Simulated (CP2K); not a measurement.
# AlSiH5O2 (SMILES O[SiH2][O][AlH2]) at PM6, part 2 of 2

CP2K 2026.2. Earlier steps stand in the parts before.

**3. The distorted shape**

The input, mol.inp:

```
&GLOBAL
  PROJECT mol
  RUN_TYPE ENERGY
  PRINT_LEVEL MEDIUM
&END GLOBAL

&FORCE_EVAL
  METHOD QUICKSTEP
  &DFT
    &QS
      METHOD PM6
      EPS_DEFAULT 1.0E-10
      &SE
        &COULOMB
          CUTOFF [angstrom] 50
          RC_RANGE [angstrom] 0
        &END COULOMB
        &EXCHANGE
          CUTOFF [angstrom] 50
          RC_RANGE [angstrom] 0
        &END EXCHANGE
      &END SE
    &END QS
    &POISSON
      PERIODIC NONE
      POISSON_SOLVER ANALYTIC
    &END POISSON
    # self-consistent field
    &SCF
      SCF_GUESS ATOMIC
      EPS_SCF 1.0E-06
      MAX_SCF 30
      &OT
        MINIMIZER DIIS
        PRECONDITIONER FULL_ALL
      &END OT
      &OUTER_SCF
        EPS_SCF 1.0E-06
        MAX_SCF 10
      &END OUTER_SCF
    &END SCF
    &PRINT
      &MOMENTS
        PERIODIC F
        REFERENCE COM
        MAX_MOMENT 1
      &END MOMENTS
      &MO_CUBES
        NLUMO 1
        NHOMO -1
        WRITE_CUBE F
      &END MO_CUBES
      &HIRSHFELD OFF
      &END HIRSHFELD
    &END PRINT
  &END DFT
  # structure
  &SUBSYS
    # box in angstrom
    &CELL
      ABC 11.4 12.7 10.7
      PERIODIC NONE
    &END CELL
    &COORD
      SCALED T
      O    0.43355263   0.68346457   0.37315276
      Si   0.51847368   0.63364567   0.48204061
      O    0.52529825   0.50643307   0.47557332
      Al   0.53186842   0.37559843   0.45143313
      H    0.35059649   0.67373228   0.38131164
      H    0.63541228   0.67979528   0.45756397
      H    0.46699482   0.66698740   0.62684724
      H    0.41913158   0.31928346   0.39758266
      H    0.64940351   0.31653543   0.48563874
    &END COORD
  &END SUBSYS
&END FORCE_EVAL
```

Started as:

```
$ OMP_NUM_THREADS=1 cp2k.psmp -i mol.inp > mol.out 2>&1
```

Log:

```text
CP2K| version string:                                       CP2K version 2026.2
 CP2K| Input file name                                                   mol.inp

 GLOBAL| Basis set file name                                           BASIS_SET
 GLOBAL| Potential file name                                           POTENTIAL
 GLOBAL| Coordinate file name                                      __STD_INPUT__
 GLOBAL| Method name                                                        CP2K
 GLOBAL| Project name                                                        mol
 GLOBAL| Run type                                                         ENERGY
 GLOBAL| FFT library                                                       FFTW3
 GLOBAL| Diagonalization library                                       ScaLAPACK
 GLOBAL| Global print level                                               MEDIUM
 GLOBAL| Total number of message passing processes                             1
 GLOBAL| Number of threads for this process                                    1
 GLOBAL| CPU model name                                                  UNKNOWN

 CELL| Volume [angstrom^3]:                                          1549.146000
 CELL| Vector a [angstrom]:      11.400     0.000     0.000   |a| =    11.400000
 CELL| Vector b [angstrom]:       0.000    12.700     0.000   |b| =    12.700000
 CELL| Vector c [angstrom]:       0.000     0.000    10.700   |c| =    10.700000
 CELL| Angle (b,c), alpha [degree]:                                    90.000000
 CELL| Angle (a,c), beta  [degree]:                                    90.000000
 CELL| Angle (a,b), gamma [degree]:                                    90.000000
 CELL| Numerically orthorhombic:                                             YES
 CELL| Periodicity                                                          NONE

 GENERATE|  Preliminary Number of Bonds generated:                             0
 GENERATE|  Achieved consistency in connectivity generation.

                                   2008 - 2015

 SEMIEMPIRICAL|                             Coulomb Integral cutoff/taper values
 SEMIEMPIRICAL| Cutoff [a.u.]                                             94.486
 SEMIEMPIRICAL| Taper  [a.u.]                                             94.486
 SEMIEMPIRICAL| Range  [a.u.]                                              0.000

 SEMIEMPIRICAL|                            Exchange Integral cutoff/taper values
 SEMIEMPIRICAL| Cutoff [a.u.]                                             94.486
 SEMIEMPIRICAL| Taper  [a.u.]                                             94.486
 SEMIEMPIRICAL| Range  [a.u.]                                              0.000

 ATOMIC KIND INFORMATION

  1. Atomic kind: O                                     Number of atoms:       2

     Orbital Basis Set                                             Oxygen_STO-6G

       Number of orbital shell sets:                                           2
       Number of orbital shells:                                               2
       Number of primitive Cartesian functions:                               12
       Number of Cartesian basis functions:                                    4
       Number of spherical basis functions:                                    4
       Norm type:                                                              2

     AE Potential information for                                         Oxygen
       Gaussian exponent of the core charge distribution:               3.753049
       Electronic configuration (s p d ...):                       2   4   0   0

  2. Atomic kind: Si                                    Number of atoms:       1

     Orbital Basis Set                                            Silicon_STO-6G

       Number of orbital shell sets:                                           3
       Number of orbital shells:                                               3
       Number of primitive Cartesian functions:                               18
       Number of Cartesian basis functions:                                   10
       Number of spherical basis functions:                                    9
       Norm type:                                                              2

     AE Potential information for                                        Silicon
       Gaussian exponent of the core charge distribution:               1.623245
       Electronic configuration (s p d ...):                       2   2   0   0

  3. Atomic kind: Al                                    Number of atoms:       1

     Orbital Basis Set                                          Aluminium_STO-6G

       Number of orbital shell sets:                                           3
       Number of orbital shells:                                               3
       Number of primitive Cartesian functions:                               18
       Number of Cartesian basis functions:                                   10
       Number of spherical basis functions:                                    9
       Norm type:                                                              2

     AE Potential information for                                      Aluminium
       Gaussian exponent of the core charge distribution:               1.436369
       Electronic configuration (s p d ...):                       2   1   0   0

  4. Atomic kind: H                                     Number of atoms:       5

     Orbital Basis Set                                           Hydrogen_STO-6G

       Number of orbital shell sets:                                           1
       Number of orbital shells:                                               1
       Number of primitive Cartesian functions:                                6
       Number of Cartesian basis functions:                                    1
       Number of spherical basis functions:                                    1
       Norm type:                                                              2

     AE Potential information for                                       Hydrogen
       Gaussian exponent of the core charge distribution:              12.500000
       Electronic configuration (s p d ...):                       1   0   0   0

 MOLECULE KIND INFORMATION

 All atoms are their own molecule, skipping detailed information

 TOTAL NUMBERS AND MAXIMUM NUMBERS

  Total number of            - Atomic kinds:                                   4
                             - Atoms:                                          9
                             - Shell sets:                                    15
                             - Shells:                                        15
                             - Primitive Cartesian functions:                 90
                             - Cartesian basis functions:                     33
                             - Spherical basis functions:                     31

  Maximum angular momentum of the orbital basis functions:                     2

 MODULE QUICKSTEP: ATOMIC COORDINATES IN ANGSTROM

   Atom Kind Element         X             Y             Z       Z(eff)     Mass
      1    1 O     8      4.942500      8.680000      3.992735   6.0000  15.9994
      2    2 Si   14      5.910600      8.047300      5.157835   4.0000  28.0855
      3    1 O     8      5.988400      6.431700      5.088635   6.0000  15.9994
      4    3 Al   13      6.063300      4.770100      4.830334   3.0000  26.9815
      5    4 H     1      3.996800      8.556400      4.080035   1.0000   1.0079
      6    4 H     1      7.243700      8.633400      4.895934   1.0000   1.0079
      7    4 H     1      5.323741      8.470740      6.707265   1.0000   1.0079
      8    4 H     1      4.778100      4.054900      4.254134   1.0000   1.0079
      9    4 H     1      7.403200      4.020000      5.196335   1.0000   1.0079

 SCF PARAMETERS         Density guess:                                    ATOMIC
                        --------------------------------------------------------
                        max_scf:                                              30
                        max_scf_history:                                       0
                        max_diis:                                              4
                        --------------------------------------------------------
                        eps_scf:                                        1.00E-06
                        eps_scf_history:                                0.00E+00
                        eps_diis:                                       0.00E+00
                        eps_eigval:                                     1.00E-05
                        --------------------------------------------------------
                        level_shift [a.u.]:                             0.000000
                        --------------------------------------------------------
                        Outer loop SCF in use
                        No variables optimised in outer loop
                        eps_scf                                         1.00E-06
                        max_scf                                               10
                        No outer loop optimization
                        step_size                                       5.00E-01

 PW_GRID| Information for grid number                                          1
 PW_GRID| Cutoff [a.u.]                                                      1.0
 PW_GRID| spherical cutoff:                                                   NO
 PW_GRID|   Bounds   1             -4       4                Points:           9
 PW_GRID|   Bounds   2             -6       5                Points:          12
 PW_GRID|   Bounds   3             -4       4                Points:           9
 PW_GRID| Volume element (a.u.^3)   10.76         Volume (a.u.^3)     10454.1555
 PW_GRID| Grid span                                                    FULLSPACE

 POISSON| Solver                                                        ANALYTIC
 POISSON| Periodicity                                                       NONE

 Extrapolation method: initial_guess

 Number of electrons:                                                         24
 Number of occupied orbitals:                                                 12
 Number of molecular orbitals:                                                12

 Number of orbital functions:                                                 31
 Number of independent orbital functions:                                     31

 SCF WAVEFUNCTION OPTIMIZATION

  ----------------------------------- OT ---------------------------------------
  Minimizer      : DIIS                : direct inversion
                                         in the iterative subspace
                                         using   7 DIIS vectors
                                         safer DIIS on
  Preconditioner : FULL_ALL            : diagonalization, state selective
  Precond_solver : DEFAULT
  stepsize       :    0.15000000                  energy_gap     :    0.08000000
  eps_taylor     :   0.10000E-15                  max_taylor     :             4
  ----------------------------------- OT ---------------------------------------

  Step     Update method      Time    Convergence         Total energy    Change
  ------------------------------------------------------------------------------
     1 OT DIIS     0.15E+00    0.0     0.32039548       -23.8358504008 -2.38E+01
     2 OT DIIS     0.15E+00    0.0     0.29681526       -26.0374935662 -2.20E+00
     3 OT DIIS     0.15E+00    0.0     0.14011701       -27.5019504337 -1.46E+00
     4 OT DIIS     0.15E+00    0.0     0.10186358       -28.0330321192 -5.31E-01
     5 OT DIIS     0.15E+00    0.0     0.06036918       -28.3296167621 -2.97E-01
     6 OT DIIS     0.15E+00    0.0     0.06306899       -28.4024693151 -7.29E-02
     7 OT DIIS     0.15E+00    0.0     0.03204446       -28.4934337694 -9.10E-02
     8 OT DIIS     0.15E+00    0.0     0.02391403       -28.5068231000 -1.34E-02
     9 OT DIIS     0.15E+00    0.0     0.01396997       -28.5214071568 -1.46E-02
    10 OT DIIS     0.15E+00    0.0     0.00774957       -28.5269762065 -5.57E-03
    11 OT DIIS     0.15E+00    0.0     0.00484014       -28.5291989778 -2.22E-03
    12 OT DIIS     0.15E+00    0.0     0.00339104       -28.5299312185 -7.32E-04
    13 OT DIIS     0.15E+00    0.0     0.00227345       -28.5303229209 -3.92E-04
    14 OT DIIS     0.15E+00    0.0     0.00185270       -28.5305284136 -2.05E-04
    15 OT DIIS     0.15E+00    0.0     0.00126496       -28.5306702607 -1.42E-04
    16 OT DIIS     0.15E+00    0.0     0.00103219       -28.5307877101 -1.17E-04
    17 OT DIIS     0.15E+00    0.0     0.00090305       -28.5308388621 -5.12E-05
    18 OT DIIS     0.15E+00    0.0     0.00069544       -28.5308855062 -4.66E-05
    19 OT DIIS     0.15E+00    0.0     0.00053623       -28.5309161617 -3.07E-05
    20 OT DIIS     0.15E+00    0.0     0.00042542       -28.5309326763 -1.65E-05
    21 OT DIIS     0.15E+00    0.0     0.00035009       -28.5309420982 -9.42E-06
    22 OT DIIS     0.15E+00    0.0     0.00026965       -28.5309473732 -5.28E-06
    23 OT DIIS     0.15E+00    0.0     0.00020425       -28.5309496650 -2.29E-06
    24 OT DIIS     0.15E+00    0.0     0.00016569       -28.5309518130 -2.15E-06
    25 OT DIIS     0.15E+00    0.0     0.00015015       -28.5309528480 -1.04E-06
    26 OT DIIS     0.15E+00    0.0     0.00013271       -28.5309539667 -1.12E-06
    27 OT DIIS     0.15E+00    0.0     0.00011825       -28.5309548238 -8.57E-07
    28 OT DIIS     0.15E+00    0.0     0.00010963       -28.5309557199 -8.96E-07
    29 OT DIIS     0.15E+00    0.0     0.00010173       -28.5309565575 -8.38E-07
    30 OT DIIS     0.15E+00    0.0     0.00009667       -28.5309573589 -8.01E-07

  Leaving inner SCF loop after reaching    30 steps.

  Core-core repulsion energy [eV]:                           1187.66320629417919
  Core Hamiltonian energy [eV]:                             -1295.35668571874862
  Two-electron integral energy [eV]:                        -1337.34670612827586
  Electronic energy [eV]:                                   -1964.03003878288655

  Total energy [eV]:                                         -776.36683248870736

  Atomic reference energy [eV]:                               771.58899261888587
  Heat of formation [kcal/mol]:                              -110.17961358068085

  outer SCF iter =    1 RMS gradient =   0.97E-04 energy =        -28.5309573589

  ----------------------------------- OT ---------------------------------------
  Minimizer      : DIIS                : direct inversion
                                         in the iterative subspace
                                         using   7 DIIS vectors
                                         safer DIIS on
  Preconditioner : FULL_ALL            : diagonalization, state selective
  Precond_solver : DEFAULT
  stepsize       :    0.15000000                  energy_gap     :    0.08000000
  eps_taylor     :   0.10000E-15                  max_taylor     :             4
  ----------------------------------- OT ---------------------------------------

  Step     Update method      Time    Convergence         Total energy    Change
  ------------------------------------------------------------------------------
     1 OT DIIS     0.15E+00    0.0     0.00030164       -28.5309580704 -7.11E-07
     2 OT DIIS     0.15E+00    0.0     0.00017364       -28.5309620620 -3.99E-06
     3 OT DIIS     0.15E+00    0.0     0.00002621       -28.5309640857 -2.02E-06
     4 OT DIIS     0.15E+00    0.0     0.00000558       -28.5309641396 -5.38E-08
     5 OT DIIS     0.15E+00    0.0     0.00000125       -28.5309641421 -2.53E-09
     6 OT DIIS     0.15E+00    0.0     0.00000033       -28.5309641422 -1.22E-10

  *** SCF run converged in     6 steps ***

  Core-core repulsion energy [eV]:                           1187.66320629417919
  Core Hamiltonian energy [eV]:                             -1295.36842365388384
  Two-electron integral energy [eV]:                        -1337.32359942370249
  Electronic energy [eV]:                                   -1964.03022336573531

  Total energy [eV]:                                         -776.36701707155589

  Atomic reference energy [eV]:                               771.58899261888587
  Heat of formation [kcal/mol]:                              -110.18387016262689

  outer SCF iter =    2 RMS gradient =   0.33E-06 energy =        -28.5309641422
  outer SCF loop converged in   2 iterations or   36 steps

 POPULATION ANALYSIS

  # Atom   Element   Kind        Atomic population                    Net charge
       1      O         1                 6.536397                     -0.536397
       3      O         1                 6.559641                     -0.559641
       2      Si        2                 3.703642                      0.296358
       4      Al        3                 2.427102                      0.572898
       5      H         4                 0.649394                      0.350606
       6      H         4                 0.966923                      0.033077
       7      H         4                 0.987944                      0.012056
       8      H         4                 1.087355                     -0.087355
       9      H         4                 1.081602                     -0.081602
 # Total charge                          24.000000                      0.000000

 SE_DIPOLE| Dipole type                                             non-periodic
 SE_DIPOLE| Moment [a.u.]           0.50363211       0.91594796      -0.10173095
 SE_DIPOLE| Moment [Debye]          1.28010501       2.32810727      -0.25857427
 SE_DIPOLE| Derivative [a.u.]       0.00000000       0.00000000       0.00000000

 *** WARNING in qs_scf_post_se.F:140 :: Printing of MO cube files not ***
 *** implemented for Semi-Empirical method.                           ***

 ENERGY| Total FORCE_EVAL ( QS ) energy [hartree]            -28.530964142218679

 MEMORY| Estimated peak process memory [MiB]                                 139

 -------------------------------------------------------------------------------
 ----                             MULTIGRID INFO                            ----
 -------------------------------------------------------------------------------
 total grid count     :          2970              cutoff [a.u.]            1.00

 -------------------------------------------------------------------------------
 -                                                                             -
 -                                T I M I N G                                  -
 -                                                                             -
 -------------------------------------------------------------------------------
 SUBROUTINE                       CALLS  ASD         SELF TIME        TOTAL TIME
                                MAXIMUM       AVERAGE  MAXIMUM  AVERAGE  MAXIMUM
 CP2K                                 1  1.0    0.003    0.003    0.297    0.297
 qs_energies                          1  2.0    0.000    0.000    0.290    0.290
 scf_env_do_scf                       1  3.0    0.000    0.000    0.287    0.287
 scf_env_do_scf_inner_loop           36  4.0    0.002    0.002    0.277    0.277
 qs_scf_new_mos                      36  5.0    0.000    0.000    0.249    0.249
 qs_scf_loop_do_ot                   36  6.0    0.000    0.000    0.249    0.249
 ot_scf_mini                         36  7.0    0.000    0.000    0.238    0.238
 dbcsr_multiply_generic             784 10.2    0.013    0.013    0.216    0.216
 ot_mini                             36  8.0    0.000    0.000    0.164    0.164
 qs_ot_get_derivative                36  9.0    0.000    0.000    0.126    0.126
 make_m2s                          1568 11.2    0.006    0.006    0.090    0.090
 qs_ot_get_derivative_diag           29 10.0    0.000    0.000    0.082    0.082
 multiply_cannon                    784 11.2    0.037    0.037    0.061    0.061
 qs_ot_get_p                         38  7.9    0.000    0.000    0.054    0.054
 make_images                       1568 12.2    0.017    0.017    0.048    0.048
 -------------------------------------------------------------------------------

 -------------------------------------------------------------------------------
```

Wall time 0.54 s (1 thread of Arm Neoverse V1, shared host).

**4. Summary of results**

What follows sums up all 2 parts.

Level: PM6.

| quantity | value |
| --- | --- |
| first shape: total energy | -28.54979 Eh |
| first shape: dipole moment | 2.73 D |
| first shape: heat of formation | -122.0 kcal/mol |
| distorted shape: total energy | -28.53096 Eh |
| distorted shape: dipole moment | 2.67 D |
| distorted shape: heat of formation | -110.2 kcal/mol |
| energy change with the Si2–H7 bond stretched from 1.487 to 1.710 Å | 0.512 eV |

With the Si2–H7 bond stretched from 1.487 to 1.710 Å the energy rises by 0.51 eV (11.8 kcal/mol). The first shape isn't relaxed at this level, so the change isn't measured from a minimum.
